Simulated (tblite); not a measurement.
# GFN1-xTB run of CH3F5Se (SeMeF5)

Aim: the adiabatic singlet–triplet gap of CH3F5Se (SeMeF5) at GFN1-xTB, from 2 runs. 

The calculation is run with tblite 0.8.0.

6 further runs of the same task are left out: 1 that didn't finish, 5 set aside as unsound or not needed.

### 1 The system as given

CH3F5Se: 10 atoms, total charge 0, spin state singlet. SMILES: `C[Se](F)(F)(F)(F)F`. The shape comes from GFN2-xTB, which is rough for such elements, and wasn't checked as a minimum. The run starts from this shape.

Bond lengths: Se1–C2 1.920 Å, Se1–F6 1.760 Å, Se1–F7 1.784 Å, Se1–F8 1.784 Å, Se1–F9 1.783 Å, Se1–F10 1.785 Å, C2–H3 1.086 Å, C2–H4 1.086 Å, C2–H5 1.086 Å. Some angles: C2–Se1–F6 179.0°, C2–Se1–F7 94.0°, C2–Se1–F8 95.2°, C2–Se1–F9 95.2°, C2–Se1–F10 93.9°, F6–Se1–F7 85.4°, F6–Se1–F8 85.4°, F6–Se1–F9 85.6°, F6–Se1–F10 85.4°, F7–Se1–F8 170.8°.

### 2 A geometry optimisation at GFN1-xTB

calc.py reads:

```python
import json
import numpy as np
from ase.io.zmatrix import parse_zmatrix
from tblite.ase import TBLite
from ase.units import Hartree
from ase.units import Debye
from ase.optimize import FIRE2

mol = parse_zmatrix("""
Se
C 1 1.92
H 2 1.085563 1 107.58364
H 2 1.085532 3 111.68537 1 118.02698
H 2 1.086058 4 111.43122 3 -125.33398
F 1 1.760477 5 154.03695 2 -179.78169
F 1 1.784347 6 85.35498 5 44.51267
F 1 1.783648 6 85.43491 7 179.69971
F 1 1.782656 6 85.56302 7 89.98715
F 1 1.78527 6 85.38062 7 -90.29448
""")
start = mol.get_positions()

mol.calc = TBLite(method="GFN1-xTB", charge=0, spin_polarization=1.0, verbosity=0)
opt = FIRE2(mol, trajectory="opt.traj", logfile="-")
done = opt.run(fmax=0.02, steps=300)
print("converged:", done, "after", opt.nsteps, "steps")
print(f"E: {mol.get_potential_energy() / Hartree:.6f} Eh")
print(f"Dipole: {np.linalg.norm(mol.get_dipole_moment()) / Debye:.4f} D")
for a, q in zip(mol, mol.get_charges()):
    print(f"{a.symbol}{a.index + 1} {q:+.4f}")
print("Final positions (angstrom):")
for a in mol:
    print(f"{a.symbol:<2} {a.x:12.6f} {a.y:12.6f} {a.z:12.6f}")
print(f"largest displacement {np.linalg.norm(mol.positions - start, axis=1).max():.4f} angstrom")
json.dump(dict(energy=mol.get_potential_energy(), forces=mol.get_forces().tolist(), dipole=mol.get_dipole_moment().tolist(), charges=mol.get_charges().tolist(),
               symbols=mol.get_chemical_symbols(), start=start.tolist(), final=mol.positions.tolist(), success=bool(done)), open("results.json", "w"))
```

Launch:

```bash
python calc.py
```

Log:

```text
Step     Time          Energy          fmax
FIRE2:    0 hh:mm:ss     -889.107756        1.791322
FIRE2:    1 hh:mm:ss     -889.159613        0.988122
FIRE2:    2 hh:mm:ss     -889.199507        0.333342
FIRE2:    3 hh:mm:ss     -889.205738        0.926785
FIRE2:    4 hh:mm:ss     -889.209843        0.664094
FIRE2:    5 hh:mm:ss     -889.213623        0.499933
FIRE2:    6 hh:mm:ss     -889.217491        0.283702
FIRE2:    7 hh:mm:ss     -889.220374        0.138934
FIRE2:    8 hh:mm:ss     -889.222230        0.140261
FIRE2:    9 hh:mm:ss     -889.223942        0.222901
FIRE2:   10 hh:mm:ss     -889.226062        0.217346
FIRE2:   11 hh:mm:ss     -889.228400        0.137919
FIRE2:   12 hh:mm:ss     -889.230473        0.096040
FIRE2:   13 hh:mm:ss     -889.232080        0.093421
FIRE2:   14 hh:mm:ss     -889.233491        0.132785
FIRE2:   15 hh:mm:ss     -889.234834        0.095008
FIRE2:   16 hh:mm:ss     -889.235888        0.052785
FIRE2:   17 hh:mm:ss     -889.236586        0.050339
FIRE2:   18 hh:mm:ss     -889.237076        0.029163
FIRE2:   19 hh:mm:ss     -889.237275        0.042409
FIRE2:   20 hh:mm:ss     -889.237308        0.021723
FIRE2:   21 hh:mm:ss     -889.237317        0.026028
FIRE2:   22 hh:mm:ss     -889.237319        0.024213
FIRE2:   23 hh:mm:ss     -889.237321        0.021591
FIRE2:   24 hh:mm:ss     -889.237323        0.018548
converged: True after 24 steps
E: -32.678869 Eh
Dipole: 5.0681 D
Se1 +0.7168
C2 +0.0302
H3 +0.0952
H4 +0.0952
H5 +0.0954
F6 -0.1391
F7 -0.2241
F8 -0.2227
F9 -0.2226
F10 -0.2243
Final positions (angstrom):
Se    -0.033890    -0.000019     0.000747
C      1.900340    -0.000335     0.001309
H      2.195232     1.040477    -0.000326
H      2.196432    -0.527970    -0.895435
H      2.181257    -0.517929     0.908979
F     -1.752370    -0.011892     0.025597
F     -0.072764    -1.677150     0.484248
F     -0.109818     1.674633    -0.486419
F     -0.111814    -0.483662    -1.674825
F     -0.070252     0.487699     1.676723
largest displacement 0.0624 angstrom
```

Wall time 0.64 s (1 thread of Arm Neoverse V2, shared host).

Step by step:

| step | energy from the first frame kept (eV) | largest force (eV/Å) |
| --- | --- | --- |
| 0 | 0.0000 | 1.7913 |
| 1 | -0.0519 | 0.9881 |
| 2 | -0.0918 | 0.3333 |
| 3 | -0.0980 | 0.9268 |
| 4 | -0.1021 | 0.6641 |
| 5 | -0.1059 | 0.4999 |
| 6 | -0.1097 | 0.2837 |
| 7 | -0.1126 | 0.1389 |
| 8 | -0.1145 | 0.1403 |
| 9 | -0.1162 | 0.2229 |
| 10 | -0.1183 | 0.2173 |
| 11 | -0.1206 | 0.1379 |
| 12 | -0.1227 | 0.0960 |
| 13 | -0.1243 | 0.0934 |
| 14 | -0.1257 | 0.1328 |
| 15 | -0.1271 | 0.0950 |
| 16 | -0.1281 | 0.0528 |
| 17 | -0.1288 | 0.0503 |
| 18 | -0.1293 | 0.0292 |
| 19 | -0.1295 | 0.0424 |
| 20 | -0.1296 | 0.0217 |
| 21 | -0.1296 | 0.0260 |
| 22 | -0.1296 | 0.0242 |
| 23 | -0.1296 | 0.0216 |
| 24 | -0.1296 | 0.0185 |

After the run. Bond lengths: Se1–C2 1.934 Å, Se1–F6 1.719 Å, Se1–F7 1.746 Å, Se1–F8 1.746 Å, Se1–F9 1.746 Å, Se1–F10 1.746 Å, C2–H3 1.082 Å, C2–H4 1.082 Å, C2–H5 1.082 Å. Some angles: C2–Se1–F6 179.1°, C2–Se1–F7 91.3°, C2–Se1–F8 92.5°, C2–Se1–F9 92.6°, C2–Se1–F10 91.2°, F6–Se1–F7 88.1°, F6–Se1–F8 88.1°, F6–Se1–F9 88.1°, F6–Se1–F10 88.1°, F7–Se1–F8 176.2°.

### 3 The triplet, same level

run.py reads:

```python
import json
import numpy as np
from ase.io.zmatrix import parse_zmatrix
from tblite.ase import TBLite
from ase.units import kJ, mol as mol_
from ase.units import Debye
from ase.optimize import FIRE2

atoms = parse_zmatrix("""
Se
C 1 1.92
H 2 1.085563 1 107.58364
H 2 1.085532 3 111.68537 1 118.02698
H 2 1.086058 4 111.43122 3 -125.33398
F 1 1.760477 5 154.03695 2 -179.78169
F 1 1.784347 6 85.35498 5 44.51267
F 1 1.783648 6 85.43491 7 179.69971
F 1 1.782656 6 85.56302 7 89.98715
F 1 1.78527 6 85.38062 7 -90.29448
""")
start = atoms.get_positions()

atoms.calc = TBLite(method="GFN1-xTB", multiplicity=3, spin_polarization=1.0, verbosity=0)
opt = FIRE2(atoms, trajectory="opt.traj", logfile="-")
done = opt.run(fmax=0.02, steps=300)
print("converged:", done, "after", opt.nsteps, "steps")
print(f"Potential energy: {atoms.get_potential_energy() / (kJ / mol_):.6f} kJ/mol")
print(f"Dipole: {np.linalg.norm(atoms.get_dipole_moment()) / Debye:.4f} D")
for a, q in zip(atoms, atoms.get_charges()):
    print(f"{a.symbol}{a.index + 1} {q:+.4f}")
print("Final positions (angstrom):")
for a in atoms:
    print(f"{a.symbol:<2} {a.x:12.6f} {a.y:12.6f} {a.z:12.6f}")
print(f"largest displacement {np.linalg.norm(atoms.positions - start, axis=1).max():.4f} angstrom")
json.dump(dict(energy=atoms.get_potential_energy(), forces=atoms.get_forces().tolist(), dipole=atoms.get_dipole_moment().tolist(), charges=atoms.get_charges().tolist(),
               symbols=atoms.get_chemical_symbols(), start=start.tolist(), final=atoms.positions.tolist(), success=bool(done)), open("results.json", "w"))
```

Launch:

```bash
python run.py
```

Log:

```text
Step     Time          Energy          fmax
FIRE2:    0 hh:mm:ss     -886.361464        3.264065
FIRE2:    1 hh:mm:ss     -886.651795        2.819575
FIRE2:    2 hh:mm:ss     -887.004271        1.651511
FIRE2:    3 hh:mm:ss     -887.202117        1.234037
FIRE2:    4 hh:mm:ss     -887.258650        0.649903
FIRE2:    5 hh:mm:ss     -887.264069        0.703273
FIRE2:    6 hh:mm:ss     -887.273636        0.619133
FIRE2:    7 hh:mm:ss     -887.285622        0.510094
FIRE2:    8 hh:mm:ss     -887.298064        0.393612
FIRE2:    9 hh:mm:ss     -887.309456        0.320136
FIRE2:   10 hh:mm:ss     -887.319129        0.291467
FIRE2:   11 hh:mm:ss     -887.327219        0.319711
FIRE2:   12 hh:mm:ss     -887.334164        0.269817
FIRE2:   13 hh:mm:ss     -887.340181        0.164363
FIRE2:   14 hh:mm:ss     -887.345206        0.165619
FIRE2:   15 hh:mm:ss     -887.349183        0.137396
FIRE2:   16 hh:mm:ss     -887.352203        0.100151
FIRE2:   17 hh:mm:ss     -887.354399        0.079090
FIRE2:   18 hh:mm:ss     -887.356060        0.089463
FIRE2:   19 hh:mm:ss     -887.357598        0.118273
FIRE2:   20 hh:mm:ss     -887.359126        0.105467
FIRE2:   21 hh:mm:ss     -887.360450        0.063155
FIRE2:   22 hh:mm:ss     -887.361419        0.052286
FIRE2:   23 hh:mm:ss     -887.362102        0.039926
FIRE2:   24 hh:mm:ss     -887.362493        0.014975
converged: True after 24 steps
Potential energy: -85617.465568 kJ/mol
Dipole: 4.1535 D
Se1 +0.7235
C2 +0.0167
H3 +0.0876
H4 +0.0876
H5 +0.0873
F6 -0.1861
F7 -0.2043
F8 -0.2040
F9 -0.2040
F10 -0.2044
Final positions (angstrom):
Se    -0.219608     0.000439    -0.000132
C      1.989446    -0.002275     0.005147
H      2.213438     1.052794     0.002308
H      2.214559    -0.536264    -0.904547
H      2.202533    -0.526094     0.923521
F     -2.030140    -0.014513     0.031272
F      0.011407    -1.719889     0.493325
F     -0.036188     1.722172    -0.503355
F     -0.037987    -0.495060    -1.724274
F      0.014894     0.502542     1.717334
largest displacement 0.2700 angstrom
```

Run time: 0.66 s. Hardware: 1 thread of Arm Neoverse V2, shared host.

Steps, from the record of the run:

| step | energy from the first frame kept (eV) | largest force (eV/Å) |
| --- | --- | --- |
| 0 | 0.0000 | 3.2641 |
| 1 | -0.2903 | 2.8196 |
| 2 | -0.6428 | 1.6515 |
| 3 | -0.8407 | 1.2340 |
| 4 | -0.8972 | 0.6499 |
| 5 | -0.9026 | 0.7033 |
| 6 | -0.9122 | 0.6191 |
| 7 | -0.9242 | 0.5101 |
| 8 | -0.9366 | 0.3936 |
| 9 | -0.9480 | 0.3201 |
| 10 | -0.9577 | 0.2915 |
| 11 | -0.9658 | 0.3197 |
| 12 | -0.9727 | 0.2698 |
| 13 | -0.9787 | 0.1644 |
| 14 | -0.9837 | 0.1656 |
| 15 | -0.9877 | 0.1374 |
| 16 | -0.9907 | 0.1002 |
| 17 | -0.9929 | 0.0791 |
| 18 | -0.9946 | 0.0895 |
| 19 | -0.9961 | 0.1183 |
| 20 | -0.9977 | 0.1055 |
| 21 | -0.9990 | 0.0632 |
| 22 | -1.0000 | 0.0523 |
| 23 | -1.0006 | 0.0399 |
| 24 | -1.0010 | 0.0150 |

After the run. Bond lengths: Se1–C2 2.209 Å, Se1–F6 1.811 Å, Se1–F7 1.805 Å, Se1–F8 1.803 Å, Se1–F9 1.803 Å, Se1–F10 1.805 Å, C2–H3 1.079 Å, C2–H4 1.079 Å, C2–H5 1.079 Å. Some angles: C2–Se1–F6 178.7°, C2–Se1–F7 82.5°, C2–Se1–F8 84.3°, C2–Se1–F9 84.3°, C2–Se1–F10 82.4°, F6–Se1–F7 96.6°, F6–Se1–F8 96.6°, F6–Se1–F9 96.6°, F6–Se1–F10 96.6°, F7–Se1–F8 166.8°.

### 4 What came out

Level: GFN1-xTB.

| quantity | value |
| --- | --- |
| singlet: total energy at the end | -32.67887 Eh |
| singlet: dipole moment | 5.07 D |
| triplet: total energy at the end | -32.60997 Eh |
| triplet: dipole moment | 4.15 D |
| adiabatic energy of the triplet above the singlet (no zero-point term) | 1.875 eV |

**Reading.** The adiabatic energy of the triplet above the singlet (no zero-point term) is 1.87 eV (181 kJ/mol). The optimisation (singlet) took 24 steps and changed the energy by -0.130 eV. Mulliken charges (singlet) run from -0.22 on F10 to +0.72 on Se1. The optimisation (triplet) took 24 steps and changed the energy by -1.001 eV.
